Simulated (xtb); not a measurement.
# GFN1-xTB run of C14H14 (bibenzyl), part 2 of 2

xtb 6.7.1 later snapshot. Earlier steps stand in the parts before.

## 3. The doublet anion, same level

File xcontrol:

```
$chrg -1
$spin 1
$end
```

File coord:

```
$coord
     -1.792499715514     -5.842768615685      1.623614891756  c
     -1.695008744744     -4.638918587993      3.944122983751  c
     -1.971248909642     -2.043379755819      4.085398908828  c
     -2.355675895175     -0.616069613889      1.916182290371  c
     -2.523162321600      2.210620517848      2.066528900846  c
      0.145716781470      3.382931016521      2.025843097383  c
      1.471945472994      2.707335029706     -0.387318266503  c
      1.074819527903      4.120018691432     -2.563999303153  c
      2.189871325000      3.430230861421     -4.824848741395  c
      3.715957451464      1.308862108438     -4.939781884294  c
      4.127747671281     -0.108413587770     -2.780183971811  c
      3.012299031698      0.586665475390     -0.520997492559  c
     -2.455018797546     -1.842615252339     -0.402247102888  c
     -2.176529858560     -4.437587166675     -0.549116617294  c
     -1.571458450716     -7.868706199374      1.509569920135  h
     -1.398926455538     -5.724774116464      5.648145722110  h
     -1.888535597167     -1.110705427010      5.901935940647  h
     -3.597811774153      2.939204425198      0.463549818371  h
     -3.475811055547      2.775913190769      3.807854832905  h
     -0.021901925784      5.433094889128      2.198545167912  h
      1.213525425451      2.672809733409      3.641634522983  h
     -0.119128334896      5.776892762981     -2.484101682604  h
      1.863364445187      4.547436946299     -6.502963334585  h
      4.579392215067      0.761521833702     -6.706619119036  h
      5.315213773474     -1.767782097804     -2.856604496291  h
      3.331813924850     -0.532657102748      1.157362765027  h
     -2.745091757676     -0.753679470284     -2.105646231626  h
     -2.253914143364     -5.365518282911     -2.365880416248  h
$end
```

Launch:

```
$ xtb --wbo --input xcontrol --grad --gfn 1 -P 1 -- coord | tee out.txt
```

The log of the run:

```text
* xtb version 6.7.1
   ID    Z sym.   atoms
    1    6 c      1-14
    2    1 h      15-28

           -------------------------------------------------
          |                Calculation Setup                |
           -------------------------------------------------

          program call               : xtb --wbo --input xcontrol --grad --gfn 1 -P 1 -- coord
          coordinate file            : coord
          omp threads                :                     1

           -------------------------------------------------
          |                 G F N 1 - x T B                 |
           -------------------------------------------------

      * Hamiltonian:
        H0-scaling (s, p, d)           1.850000    2.250000    2.000000
        zeta-weighting                 0.000000
      * Dispersion:
        s8                             2.400000
        a1                             0.630000
        a2                             5.000000
        s9                             0.000000
      * Repulsion:
        kExp                           1.500000
        rExp                           1.000000
      * Coulomb:
        alpha                          2.000000
        third order                    atomic
        anisotropic                    false
      * Halogen bond correction:
        rad-scale                      1.300000
        damping                        0.440000

          ...................................................
          :                      SETUP                      :
          :.................................................:
          :  # basis functions                  84          :
          :  # atomic orbitals                  84          :
          :  # shells                           56          :
          :  # electrons                        71          :
          :  # halogen bonds                     0          :
          :  max. iterations                   250          :
          :  Hamiltonian                  GFN1-xTB          :
          :  restarted?                      false          :
          :  GBSA solvation                  false          :
          :  PC potential                    false          :
          :  electronic temp.          300.0000000     K    :
          :  accuracy                    1.0000000          :
          :  -> integral cutoff          0.2500000E+02      :
          :  -> integral neglect         0.1000000E-07      :
          :  -> SCF convergence          0.1000000E-05 Eh   :
          :  -> wf. convergence          0.2000000E-04 e    :
          :  Broyden damping             0.4000000          :
          :  net charge                         -1          :
          :  unpaired electrons                  1          :
          ...................................................

 iter      E             dE          RMSdq      gap      omega  full diag
   1    -37.9147384 -0.379147E+02  0.991E+00    0.05       0.0  T
   2    -37.9571190 -0.423806E-01  0.598E+00    0.14       1.0  T
   3    -37.8941965  0.629225E-01  0.161E+00    0.26       1.0  T
   4    -37.9073492 -0.131527E-01  0.106E+00    0.13       1.0  T
   5    -37.9440046 -0.366554E-01  0.460E-01    0.03       1.0  T
   6    -37.9265022  0.175024E-01  0.680E-01    0.06       1.0  T
   7    -37.9562498 -0.297476E-01  0.295E-01    0.04       1.0  T
   8    -37.9626470 -0.639722E-02  0.163E-01    0.03       1.0  T
   9    -37.9636181 -0.971145E-03  0.137E-01    0.03       1.0  T
  10    -37.9658344 -0.221626E-02  0.149E-02    0.03       1.3  T
  11    -37.9656938  0.140616E-03  0.371E-02    0.03       1.0  T
  12    -37.9658433 -0.149548E-03  0.118E-02    0.03       1.6  T
  13    -37.9658584 -0.150753E-04  0.358E-03    0.03       5.3  T
  14    -37.9658586 -0.174963E-06  0.324E-03    0.03       5.8  T
  15    -37.9658599 -0.130101E-05  0.346E-04    0.03      54.6  T
  16    -37.9658599 -0.130830E-07  0.901E-05    0.03     209.6  T
  17    -37.9658599  0.178630E-10  0.504E-05    0.03     375.0  T

   *** convergence criteria satisfied after 17 iterations ***

         #    Occupation            Energy/Eh            Energy/eV
      -------------------------------------------------------------
         1        2.0000           -0.5110414             -13.9061
       ...           ...                  ...                  ...
        30        2.0000           -0.3003064              -8.1718
        31        2.0000           -0.2990547              -8.1377
        32        2.0000           -0.2711029              -7.3771
        33        2.0000           -0.2683617              -7.3025
        34        2.0000           -0.2629283              -7.1546
        35        2.0000           -0.2596471              -7.0654
        36        0.6329           -0.0924552              -2.5158 (HOMO)
        37        0.3587           -0.0913860              -2.4867 (LUMO)
        38        0.0078           -0.0873375              -2.3766
        39        0.0006           -0.0848189              -2.3080
        40                          0.0253784               0.6906
        41                          0.0303987               0.8272
       ...                                ...                  ...
        84                          0.8433273              22.9481
      -------------------------------------------------------------
                  HL-Gap            0.0010692 Eh            0.0291 eV
             Fermi-level           -0.1339945 Eh           -3.6462 eV

 SCC (total)                   0 d,  0 h,  0 min,  0.073 sec
 SCC setup                      ...        0 min,  0.000 sec (  0.378%)
 Dispersion                     ...        0 min,  0.000 sec (  0.223%)
 classical contributions        ...        0 min,  0.000 sec (  0.067%)
 integral evaluation            ...        0 min,  0.011 sec ( 15.633%)
 iterations                     ...        0 min,  0.029 sec ( 39.260%)
 molecular gradient             ...        0 min,  0.031 sec ( 43.220%)
 printout                       ...        0 min,  0.001 sec (  1.178%)

         :::::::::::::::::::::::::::::::::::::::::::::::::::::
         ::                     SUMMARY                     ::
         :::::::::::::::::::::::::::::::::::::::::::::::::::::
         :: total energy             -37.304437108734 Eh    ::
         :: gradient norm              0.050022956720 Eh/a0 ::
         :: HOMO-LUMO gap              0.029094562475 eV    ::
         ::.................................................::
         :: SCC energy               -37.965859890164 Eh    ::
         :: -> electrostatic           0.072448528514 Eh    ::
         :: repulsion energy           0.679227822099 Eh    ::
         :: dispersion energy         -0.017805040669 Eh    ::
         :: halogen bond corr.         0.000000000000 Eh    ::
         :: add. restraining           0.000000000000 Eh    ::
         :: total charge              -1.000000000000 e     ::
         :::::::::::::::::::::::::::::::::::::::::::::::::::::

           -------------------------------------------------
          |                Property Printout                |
           -------------------------------------------------

    * Orbital Energies and Occupations

         #    Occupation            Energy/Eh            Energy/eV
      -------------------------------------------------------------
         1        2.0000           -0.5110414             -13.9061
       ...           ...                  ...                  ...
        24        2.0000           -0.3434416              -9.3455
        25        2.0000           -0.3390116              -9.2250
        26        2.0000           -0.3371977              -9.1756
        27        2.0000           -0.3334043              -9.0724
        28        2.0000           -0.3057171              -8.3190
        29        2.0000           -0.3019863              -8.2175
        30        2.0000           -0.3003064              -8.1718
        31        2.0000           -0.2990547              -8.1377
        32        2.0000           -0.2711029              -7.3771
        33        2.0000           -0.2683617              -7.3025
        34        2.0000           -0.2629283              -7.1546
        35        2.0000           -0.2596471              -7.0654
        36        0.6329           -0.0924552              -2.5158 (HOMO)
        37        0.3587           -0.0913860              -2.4867 (LUMO)
        38        0.0078           -0.0873375              -2.3766
        39        0.0006           -0.0848189              -2.3080
        40                          0.0253784               0.6906
        41                          0.0303987               0.8272
        42                          0.0345950               0.9414
        43                          0.0401313               1.0920
        44                          0.0423397               1.1521
        45                          0.0463121               1.2602
        46                          0.0477571               1.2995
        47                          0.0497612               1.3541
       ...                                ...                  ...
        84                          0.8433273              22.9481
      -------------------------------------------------------------
                  HL-Gap            0.0010692 Eh            0.0291 eV
             Fermi-level           -0.1339945 Eh           -3.6462 eV

  Mulliken/CM5 charges         n(s)   n(p)   n(d)
     1     -0.08966 -0.14612   1.034  3.055  0.000
     2     -0.07008 -0.12645   1.038  3.032  0.000
     3     -0.08141 -0.13591   1.042  3.040  0.000
     4     -0.03090 -0.04695   1.064  2.967  0.000
     5     -0.04032 -0.14431   1.026  3.014  0.000
     6     -0.04027 -0.14423   1.026  3.014  0.000
     7     -0.03097 -0.04703   1.064  2.967  0.000
     8     -0.08150 -0.13601   1.042  3.040  0.000
     9     -0.06975 -0.12612   1.038  3.031  0.000
    10     -0.08971 -0.14616   1.034  3.056  0.000
    11     -0.06429 -0.12069   1.040  3.025  0.000
    12     -0.06767 -0.12208   1.044  3.024  0.000
    13     -0.06784 -0.12225   1.044  3.024  0.000
    14     -0.06422 -0.12064   1.040  3.025  0.000
    15     -0.01806  0.03837   1.018  0.000  0.000
    16     -0.01851  0.03790   1.019  0.000  0.000
    17     -0.01250  0.04492   1.013  0.000  0.000
    18      0.00713  0.06430   0.993  0.000  0.000
    19     -0.00409  0.05174   1.004  0.000  0.000
    20     -0.00414  0.05166   1.004  0.000  0.000
    21      0.00705  0.06420   0.993  0.000  0.000
    22     -0.01250  0.04492   1.012  0.000  0.000
    23     -0.01849  0.03792   1.018  0.000  0.000
    24     -0.01804  0.03839   1.018  0.000  0.000
    25     -0.01225  0.04423   1.012  0.000  0.000
    26      0.00248  0.06089   0.998  0.000  0.000
    27      0.00270  0.06115   0.997  0.000  0.000
    28     -0.01219  0.04432   1.012  0.000  0.000

Wiberg/Mayer (AO) data.
largest (>0.10) Wiberg bond orders for each atom

 ---------------------------------------------------------------------------
     #   Z sym  total        # sym  WBO       # sym  WBO       # sym  WBO
 ---------------------------------------------------------------------------
     1   6      3.871 --    14      1.377     2      1.377    15      0.976
     2   6      3.896 --     3      1.419     1      1.377    16      0.976
     3   6      3.890 --     2      1.419     4      1.352    17      0.974
     4   6      3.900 --     3      1.352    13      1.348     5      1.020
     5   6      3.991 --     4      1.020    18      0.978    19      0.977
                             6      0.955
     6   6      3.991 --     7      1.020    21      0.978    20      0.977
                             5      0.955
     7   6      3.900 --     8      1.351    12      1.349     6      1.020
     8   6      3.890 --     9      1.419     7      1.351    22      0.974
     9   6      3.897 --     8      1.419    10      1.377    23      0.976
    10   6      3.870 --     9      1.377    11      1.377    24      0.976
    11   6      3.907 --    12      1.422    10      1.377    25      0.976
    12   6      3.911 --    11      1.422     7      1.349    26      0.974
    13   6      3.911 --    14      1.421     4      1.348    27      0.974
    14   6      3.907 --    13      1.421     1      1.377    28      0.976
    15   1      1.007 --     1      0.976
    16   1      1.007 --     2      0.976
    17   1      1.004 --     3      0.974
    18   1      1.014 --     5      0.978
    19   1      1.012 --     5      0.977
    20   1      1.012 --     6      0.977
    21   1      1.014 --     6      0.978
    22   1      1.004 --     8      0.974
    23   1      1.007 --     9      0.976
    24   1      1.006 --    10      0.976
    25   1      1.007 --    11      0.976
    26   1      1.007 --    12      0.974
    27   1      1.007 --    13      0.974
    28   1      1.007 --    14      0.976
 ---------------------------------------------------------------------------

Topologies differ in total number of bonds
Writing topology from bond orders to xtbtopo.mol

 dipole moment from electron density (au)
     X       Y       Z
  -0.2777   0.6504   0.4747  total (Debye):    2.165

           -------------------------------------------------
          | TOTAL ENERGY              -37.304437108734 Eh   |
          | GRADIENT NORM               0.050022956720 Eh/α |
          | HOMO-LUMO GAP               0.029094562475 eV   |
           -------------------------------------------------

------------------------------------------------------------------------
------------------------------------------------------------------------
 total:
 * wall-time:     0 d,  0 h,  0 min,  0.101 sec
 *  cpu-time:     0 d,  0 h,  0 min,  0.086 sec
 * ratio c/w:     0.858 speedup
 SCF:
 * wall-time:     0 d,  0 h,  0 min,  0.073 sec
 *  cpu-time:     0 d,  0 h,  0 min,  0.068 sec
 * ratio c/w:     0.935 speedup
```

Standard error:

```text
normal termination of xtb
```

Wall time 0.13 s (1 thread of Arm Neoverse N1, shared host).

## 4. What came out

What follows sums up all 2 parts.

Level: GFN1-xTB.

| quantity | value |
| --- | --- |
| singlet C14H14: total energy | -37.12782 Eh |
| singlet C14H14: dipole moment | 0.48 D |
| singlet C14H14: HOMO energy | -11.57 eV |
| singlet C14H14: LUMO energy | -7.06 eV |
| singlet C14H14: HOMO–LUMO gap | 4.51 eV |
| singlet C14H14: dispersion energy | -46.75 kJ/mol |
| singlet C14H14: largest force on an atom | 0.152 eV/Å |
| doublet anion: total energy | -37.30444 Eh |
| doublet anion: HOMO energy (partly filled) | -2.52 eV |
| doublet anion: LUMO energy | -2.49 eV |
| doublet anion: dispersion energy | -46.75 kJ/mol |
| doublet anion: largest force on an atom | 0.782 eV/Å |
| vertical electron affinity (to the doublet anion) | 4.806 eV |

In words: At fixed nuclei the extra electron is bound by 4.81 eV (464 kJ/mol). A minimal valence basis can't be trusted even for the sign of an electron affinity. No empirical shift is applied, and without it xTB methods put this difference several eV too high.
